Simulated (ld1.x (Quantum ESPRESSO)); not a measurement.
**Pseudopotential generation for Cl: TM, PBE**

Aim: build the potential from the settings below, then test how well it stands in for the atom: other configurations, scattering, ghost states and the plane-wave cutoff that it needs.

Method: ld1.x (Quantum ESPRESSO) 7.5, PBE, scalar-relativistic.

### 1 The atom and the settings

Typed settings, in words:

* element: chlorine (Cl, Z = 17)
* type: norm-conserving Troullier–Martins (Kleinman–Bylander form)
* frozen core: [Ne]
* valence charge: 7
* reference configuration: 3s2 3p5
* partial waves: 3s (bound): rc 1.00 bohr; 3p (bound): rc 1.05 bohr; 3d channel at -0.15 Ry: rc 0.90 bohr
* local potential: the d channel
* core correction: not asked for

The nodes and maxima of the atom's own shells, from an earlier all-electron run, set the scale for the radii.

All-electron outer shells of the reference configuration (PBE, scalar-relativistic, ld1.x):

```json
{"shell": "2s", "level (eV)": "-252.70", "outermost node (bohr)": "0.12", "outermost maximum (bohr)": "0.36"}
{"shell": "2p", "level (eV)": "-191.63", "outermost node (bohr)": "–", "outermost maximum (bohr)": "0.30"}
{"shell": "3s", "level (eV)": "-20.69", "outermost node (bohr)": "0.55", "outermost maximum (bohr)": "1.29"}
{"shell": "3p", "level (eV)": "-8.59", "outermost node (bohr)": "0.53", "outermost maximum (bohr)": "1.43"}
```

### 2 Generating the potential

Input file Cl.in:

```
 &input
   title='Cl', zed=17., rel=1, dft='PBE', iswitch=3,
   config='[Ne] 3s2 3p5 3d-2',
   nld=3, rlderiv=1.15, eminld=-4.0, emaxld=5.0, deld=0.02
 /
 &inputp
   pseudotype=2, tm=.true., lloc=2,
   nlcc=.false.,
   file_pseudopw='Cl.UPF', file_wfcaegen='ae.wfc', file_wfcncgen='nc.wfc', file_beta='beta', file_chi='chi'
 /
3
3S  1  0   2.00   0.00  1.00  1.00  0.0
3P  2  1   5.00   0.00  1.05  1.05  0.0
3D  3  2  -2.00  -0.15  0.90  0.90  0.0
 &test
   configts(1)='3s2 3p5'
 /
```

Launch:

```sh
$ ld1.x < Cl.in > Cl.out
```

The output, Cl.out (without the banner and most projector matrices):

```text
     Program LD1 v.7.5
     --------------------------- All-electron run ----------------------------

     Cl
     scalar relativistic calculation

     atomic number is 17.00
     dft =PBE   lsd =0 sic =0 latt =0  beta=0.20 tr2=1.0E-14
     Exchange-correlation= PBE
                           (   1   4   3   4   0   0   0)
     mesh =1157 r(mesh) = 101.16842 a.u. xmin = -7.00 dx = 0.01250
     1 Ry =  13.60569312 eV, c = 137.03599908

     n l     nl                  e(Ry)          e(Ha)          e(eV)
     1 0     1S 1( 2.00)      -202.2174      -101.1087     -2751.3077
     2 0     2S 1( 2.00)       -18.5729        -9.2865      -252.6974
     2 1     2P 1( 6.00)       -14.0845        -7.0423      -191.6299
     3 0     3S 1( 2.00)        -1.5208        -0.7604       -20.6920
     3 1     3P 1( 5.00)        -0.6317        -0.3159        -8.5952

     final scf error:  6.9E-15 reached in  29 iterations

     Etot =    -922.868208 Ry,    -461.434104 Ha,  -12556.261626 eV

     Ekin =     927.016870 Ry,     463.508435 Ha,   12612.707057 eV
     Encl =   -2200.751035 Ry,   -1100.375518 Ha,  -29942.743227 eV
     Eh   =     407.011500 Ry,     203.505750 Ha,    5537.673571 eV
     Exc  =     -56.145543 Ry,     -28.072771 Ha,    -763.899028 eV

     normalization and overlap integrals

     s(1S/1S) =  1.000000  <r> =   0.0910  <r2> =    0.0111  r(max) =   0.0596
     s(2S/2S) =  1.000000  <r> =   0.4442  <r2> =    0.2345  r(max) =   0.3603
     s(2P/2P) =  1.000000  <r> =   0.4069  <r2> =    0.2064  r(max) =   0.3025
     s(3S/3S) =  1.000000  <r> =   1.5356  <r2> =    2.7455  r(max) =   1.2895
     s(3P/3P) =  1.000000  <r> =   1.8437  <r2> =    4.1034  r(max) =   1.4252

     ------------------------ End of All-electron run ------------------------

     --------------------- Generating NC pseudopotential ---------------------

      Generating local pot.: lloc=2, matching radius rcloc =   0.9000

      Wfc   3S  rcut= 0.992  Using Troullier-Martins method

      Wfc   3P  rcut= 1.043  Using Troullier-Martins method

     ------------------- End of pseudopotential generation -------------------

     [... the all-electron block is printed once more ...]


     Computing logarithmic derivative in   1.14517
     Computing logarithmic derivative in   1.14517
     Computing the partial wave expansion
     R is outside the sphere for l=    0 j= 0.00
     R is outside the sphere for l=    1 j= 0.00
       no projector for channel:   2

     ---------------------- Testing the pseudopotential ----------------------

     Cl
     scalar relativistic calculation

     atomic number is 17.00   valence charge is  7.00
     dft =PBE   lsd =0 sic =0 latt =0  beta=0.20 tr2=1.0E-14
     mesh =1157 r(mesh) = 101.16842 xmin = -7.00 dx = 0.01250

     n l     nl             e AE (Ry)        e PS (Ry)    De AE-PS (Ry)
     1 0     3S   1( 2.00)       -1.52083       -1.52082       -0.00001
     2 1     3P   1( 5.00)       -0.63174       -0.63171       -0.00003

     eps = 6.4E-15  iter =  6

     Etot =    -922.868208 Ry,    -461.434104 Ha,  -12556.261626 eV
     Etotps =   -29.859408 Ry,     -14.929704 Ha,    -406.257948 eV

     Ekin =      11.146377 Ry,       5.573189 Ha,     151.654191 eV
     Encl =     -68.806612 Ry,     -34.403306 Ha,    -936.161654 eV
     Ehrt =      25.308300 Ry,      12.654150 Ha,     344.336961 eV
     Ecxc =      -5.585335 Ry,      -2.792667 Ha,     -75.992351 eV
     Epseu=       8.077862 Ry,       4.038931 Ha,     109.904905 eV

     ---------------------- End of pseudopotential test ----------------------
```

Wall time 1.7 s (1 thread of Intel Xeon 6975P-C, shared host). This counts the later configuration tests of the new file too.

All-electron and pseudo partial waves u(r) = r·R(r), from the program's wave files:

| r (bohr) | 3p AE | 3p PS |
| --- | --- | --- |
| 0.053 | -0.0799 | 0.0058 |
| 0.105 | -0.2048 | 0.0223 |
| 0.158 | -0.3031 | 0.0485 |
| 0.210 | -0.3525 | 0.0810 |
| 0.262 | -0.3570 | 0.1174 |
| 0.315 | -0.3243 | 0.1555 |
| 0.368 | -0.2642 | 0.1921 |
| 0.420 | -0.1876 | 0.2251 |
| 0.473 | -0.0991 | 0.2553 |
| 0.525 | -0.0077 | 0.2824 |
| 0.578 | 0.0858 | 0.3092 |
| 0.630 | 0.1749 | 0.3367 |
| 0.683 | 0.2609 | 0.3679 |
| 0.735 | 0.3393 | 0.4033 |
| 0.788 | 0.4123 | 0.4449 |
| 0.840 | 0.4769 | 0.4904 |
| 0.893 | 0.5355 | 0.5393 |
| 0.945 | 0.5860 | 0.5866 |
| 0.998 | 0.6304 | 0.6305 |
| 1.050 | 0.6674 | 0.6674 |
| 1.102 | 0.6982 | 0.6982 |
| 1.155 | 0.7236 | 0.7236 |
| 1.208 | 0.7433 | 0.7433 |
| 1.260 | 0.7578 | 0.7578 |
| 1.313 | 0.7680 | 0.7680 |
| 1.365 | 0.7739 | 0.7739 |

### 3 Configuration tests

Input file Cl.test.in:

```
 &input
   title='Cl', zed=17., rel=1, dft='PBE', iswitch=2,
   config='[Ne] 3s2 3p5 3d-2'
 /
 &test
   file_pseudo='Cl.UPF', nconf=8,
   configts(1)='3s2 3p5',
   configts(2)='3s2 3p4',
   configts(3)='3s2 3p3',
   configts(4)='3s2 3p2',
   configts(5)='3s2 3p4.5',
   configts(6)='3s2 3p1',
   configts(7)='3s1 3p5',
   configts(8)='3s2 3p5.3'
 /
```

Launch:

```sh
$ ld1.x < Cl.test.in > Cl.test.out
```

Cl.test.out, the pseudopotential blocks:

```text
     ---------------------- Testing the pseudopotential ----------------------

     Cl
     scalar relativistic calculation

     atomic number is 17.00   valence charge is  7.00
     dft =PBE   lsd =0 sic =0 latt =0  beta=0.20 tr2=1.0E-14
     mesh =1157 r(mesh) = 101.16842 xmin = -7.00 dx = 0.01250

     n l     nl             e AE (Ry)        e PS (Ry)    De AE-PS (Ry)
     1 0     3S   1( 2.00)       -1.52083       -1.52082       -0.00001
     2 1     3P   1( 5.00)       -0.63174       -0.63171       -0.00003

     eps = 8.9E-17  iter =  6

     Etot =    -922.868208 Ry,    -461.434104 Ha,  -12556.261626 eV
     Etotps =   -29.859408 Ry,     -14.929704 Ha,    -406.257947 eV

     Ekin =      11.146377 Ry,       5.573189 Ha,     151.654191 eV
     Encl =     -68.806613 Ry,     -34.403306 Ha,    -936.161655 eV
     Ehrt =      25.308300 Ry,      12.654150 Ha,     344.336962 eV
     Ecxc =      -5.585335 Ry,      -2.792667 Ha,     -75.992351 eV
     Epseu=       8.077862 Ry,       4.038931 Ha,     109.904906 eV

     ---------------------- End of pseudopotential test ----------------------

     ---------------------- Testing the pseudopotential ----------------------

     Cl
     [...]
     n l     nl             e AE (Ry)        e PS (Ry)    De AE-PS (Ry)
     1 0     3S   1( 2.00)       -2.35887       -2.35781       -0.00106
     2 1     3P   1( 4.00)       -1.42777       -1.42708       -0.00069

     eps = 7.9E-15  iter = 26

     Etot =    -921.848393 Ry,    -460.924196 Ha,  -12542.386340 eV
     Etotps =   -28.839826 Ry,     -14.419913 Ha,    -392.385829 eV
     dEtot_ae =       1.019815 Ry
     dEtot_ps =       1.019582 Ry,   Delta E=       0.000233 Ry

     [...]
     ---------------------- End of pseudopotential test ----------------------

     ---------------------- Testing the pseudopotential ----------------------

     Cl
     [...]
     n l     nl             e AE (Ry)        e PS (Ry)    De AE-PS (Ry)
     1 0     3S   1( 2.00)       -3.30131       -3.29830       -0.00301
     2 1     3P   1( 3.00)       -2.32879       -2.32708       -0.00171

     eps = 9.4E-15  iter = 25

     Etot =    -919.978069 Ry,    -459.989035 Ha,  -12516.939290 eV
     Etotps =   -26.970547 Ry,     -13.485274 Ha,    -366.952989 eV
     dEtot_ae =       2.890138 Ry
     dEtot_ps =       2.888861 Ry,   Delta E=       0.001277 Ry

     [...]
     ---------------------- End of pseudopotential test ----------------------

     ---------------------- Testing the pseudopotential ----------------------

     Cl
     [...]
     n l     nl             e AE (Ry)        e PS (Ry)    De AE-PS (Ry)
     1 0     3S   1( 2.00)       -4.32741       -4.32159       -0.00582  !
     2 1     3P   1( 2.00)       -3.31582       -3.31331       -0.00251

     eps = 4.7E-16  iter = 15

     Etot =    -917.162526 Ry,    -458.581263 Ha,  -12478.631870 eV
     Etotps =   -24.156969 Ry,     -12.078484 Ha,    -328.672303 eV
     dEtot_ae =       5.705682 Ry
     dEtot_ps =       5.702440 Ry,   Delta E=       0.003242 Ry

     [...]
     ---------------------- End of pseudopotential test ----------------------

     ---------------------- Testing the pseudopotential ----------------------

     Cl
     [...]
     n l     nl             e AE (Ry)        e PS (Ry)    De AE-PS (Ry)
     1 0     3S   1( 2.00)       -1.92498       -1.92454       -0.00043
     2 1     3P   1( 4.50)       -1.01498       -1.01468       -0.00030

     eps = 9.3E-15  iter = 17

     Etot =    -922.457888 Ry,    -461.228944 Ha,  -12550.678939 eV
     Etotps =   -29.449128 Ry,     -14.724564 Ha,    -400.675795 eV
     dEtot_ae =       0.410320 Ry
     dEtot_ps =       0.410281 Ry,   Delta E=       0.000039 Ry

     [...]
     ---------------------- End of pseudopotential test ----------------------

     ---------------------- Testing the pseudopotential ----------------------

     Cl
     [...]
     n l     nl             e AE (Ry)        e PS (Ry)    De AE-PS (Ry)
     1 0     3S   1( 2.00)       -5.42254       -5.41328       -0.00926  !
     2 1     3P   1( 1.00)       -4.37518       -4.37296       -0.00222

     eps = 4.8E-17  iter = 13

     Etot =    -913.322754 Ry,    -456.661377 Ha,  -12426.389114 eV
     Etotps =   -20.319423 Ry,     -10.159711 Ha,    -276.459832 eV
     dEtot_ae =       9.545454 Ry
     dEtot_ps =       9.539985 Ry,   Delta E=       0.005468 Ry

     [...]
     ---------------------- End of pseudopotential test ----------------------

     ---------------------- Testing the pseudopotential ----------------------

     Cl
     [...]
     n l     nl             e AE (Ry)        e PS (Ry)    De AE-PS (Ry)
     1 0     3S   1( 1.00)       -2.40591       -2.40254       -0.00337
     2 1     3P   1( 5.00)       -1.46886       -1.46746       -0.00140

     eps = 9.0E-16  iter = 13

     Etot =    -920.914288 Ry,    -460.457144 Ha,  -12529.677195 eV
     Etotps =   -27.906901 Ry,     -13.953451 Ha,    -379.692734 eV
     dEtot_ae =       1.953920 Ry
     dEtot_ps =       1.952507 Ry,   Delta E=       0.001412 Ry

     [...]
     ---------------------- End of pseudopotential test ----------------------

     ---------------------- Testing the pseudopotential ----------------------

     Cl
     [...]
     n l     nl             e AE (Ry)        e PS (Ry)    De AE-PS (Ry)
     1 0     3S   1( 2.00)       -1.29508       -1.29523        0.00016
     2 1     3P   1( 5.30)       -0.41816       -0.41824        0.00007

     eps = 8.5E-15  iter = 13

     Etot =    -923.025344 Ry,    -461.512672 Ha,  -12558.399577 eV
     Etotps =   -30.016568 Ry,     -15.008284 Ha,    -408.396215 eV
     dEtot_ae =      -0.157137 Ry
     dEtot_ps =      -0.157160 Ry,   Delta E=       0.000023 Ry

     [...]
     ---------------------- End of pseudopotential test ----------------------
```

The tests as a table, with energies relative to 3s2 3p5.

```tsv
valence configuration	charge	ΔE all-electron (eV)	error AE − PS (meV)
3s2 3p4	+1	13.875	+3.2
3s2 3p3	+2	39.322	+17
3s2 3p2	+3	77.630	+44
3s2 3p4.5	+0.5	5.583	+0.5
3s2 3p1	+4	129.873	+74
3s1 3p5	+1	26.584	+19
3s2 3p5.3	-0.3	-2.138	+0.3
```

### 4 Scattering by logarithmic derivatives

Taken from the files of the generation run. The phase is arctan(r·u′/u) with u = r·R, unwrapped, with energies in Ry. A pole is an energy at which the radial function vanishes at the test radius. The pseudo phase is shifted by a multiple of π to meet the all-electron one at the reference energy. Levels narrower than the energy grid can be missing from the poles. The last column is the largest difference on the grid between −1 and +1 Ry.

| channel | radius (bohr) | reference (Ry) | poles AE | poles PS | window around the reference with phases within 0.05 rad (Ry) | largest difference near zero (rad) |
| --- | --- | --- | --- | --- | --- | --- |
| s | 1.15 | -1.52 | none | none | above -3.7 | 0.035 |
| p | 1.15 | -0.63 | none | none | below 1.1 | 0.030 |
| d | 1.15 | -0.15 | none | none | the whole range | 0.000 |

Phases (rad) along the scan:

| E (Ry) | s AE | s PS | p AE | p PS |
| --- | --- | --- | --- | --- |
| -4.00 | 0.937 | 1.014 | 1.077 | 1.062 |
| -3.52 | 0.878 | 0.917 | 1.043 | 1.030 |
| -3.04 | 0.807 | 0.827 | 1.003 | 0.992 |
| -2.56 | 0.721 | 0.730 | 0.955 | 0.946 |
| -2.08 | 0.613 | 0.616 | 0.898 | 0.891 |
| -1.60 | 0.481 | 0.481 | 0.828 | 0.824 |
| -1.12 | 0.319 | 0.320 | 0.742 | 0.741 |
| -0.64 | 0.129 | 0.136 | 0.635 | 0.635 |
| -0.16 | -0.082 | -0.066 | 0.501 | 0.499 |
| 0.32 | -0.297 | -0.271 | 0.335 | 0.325 |
| 0.80 | -0.498 | -0.464 | 0.138 | 0.108 |
| 1.28 | -0.673 | -0.633 | -0.083 | -0.146 |
| 1.76 | -0.818 | -0.776 | -0.310 | -0.412 |
| 2.24 | -0.936 | -0.895 | -0.520 | -0.659 |
| 2.72 | -1.032 | -0.991 | -0.700 | -0.867 |
| 3.20 | -1.109 | -1.071 | -0.848 | -1.035 |
| 3.68 | -1.173 | -1.137 | -0.967 | -1.170 |
| 4.16 | -1.226 | -1.192 | -1.062 | -1.279 |
| 4.64 | -1.271 | -1.239 | -1.139 | -1.372 |

### 5 Plane-wave convergence, by spherical Bessel functions

A separate test, outside the generator: the pseudo-atom's Hamiltonian at the reference potential is diagonalised in spherical Bessel functions j_l(qr) that vanish at 20 bohr, with q² up to the cutoff.

All-electron valence levels (Ry): 3s -1.5208, 3p -0.6317. The lowest levels of each channel (Ry) by cutoff; the last column sums, over occupied levels, occupation times the distance from the level at 400 Ry. A positive value at high cutoff is not a bound level.

| cutoff (Ry) | s #1 | s #2 | p #1 | d #1 | f #1 | Σ f·Δε (mRy) |
| --- | --- | --- | --- | --- | --- | --- |
| 8 | -1.3160 | -0.0172 | -0.5613 | 0.0748 | 0.1192 | 761.5 |
| 18 | -1.4714 | -0.0221 | -0.6046 | 0.0747 | 0.1192 | 234.0 |
| 35 | -1.5627 | -0.0246 | -0.6071 | 0.0746 | 0.1192 | 206.9 |
| 55 | -2.8047 | -1.4682 | -0.6099 | 0.0746 | 0.1192 | 213.9 |
| 80 | -4.4829 | -1.5152 | -0.6243 | 0.0746 | 0.1192 | 48.2 |
| 120 | -4.8260 | -1.5173 | -0.6310 | 0.0745 | 0.1192 | 10.4 |
| 140 | -4.8277 | -1.5192 | -0.6310 | 0.0745 | 0.1192 | 6.3 |
| 200 | -4.8281 | -1.5202 | -0.6316 | 0.0745 | 0.1192 | 1.6 |
| 260 | -4.8282 | -1.5206 | -0.6316 | 0.0745 | 0.1192 | 0.5 |
| 350 | -4.8296 | -1.5207 | -0.6317 | 0.0745 | 0.1192 | 0.2 |
| 400 | -4.8300 | -1.5208 | -0.6317 | 0.0745 | 0.1192 | 0.0 |

The sum stays within 10 mRy from 140 Ry and within 1 mRy from 260 Ry. The sum leaves out empty levels, which can need more. Ghost test: ghost state, bound below the all-electron valence or empty levels of the same l: s at -65.7 eV.

### 6 Outcome

| quantity | value |
| --- | --- |
| cutoffs for 10 and 1 mRy, occupied levels | 140 Ry and 260 Ry |
| bound ghosts | s at -65.72 eV |
| largest test error (AE − PS) | +74 meV, for 3s2 3p1 |
| largest phase difference near zero energy, channels read | 0.035 rad |

What this shows: A bound ghost (s) makes it unfit for use: electrons can fall into a state that the atom doesn't have. The worst unpolarised test, 3s2 3p1, is off by 74 meV on 129.9 eV; by total energies transferability rates as fair. That test lies far up in energy; among those under 40 eV, nearer to bonding, the largest error is 19 meV. The potential is very hard: the looser tolerance needs 140 Ry. The slowest occupied level is 3s: taken alone it needs 160 Ry to come within 1 mRy, against 110 Ry for 3p. Near zero energy the largest phase difference among the channels read is 0.03 rad, in the s channel. These are tests on the free atom; a crystal test is still owed.
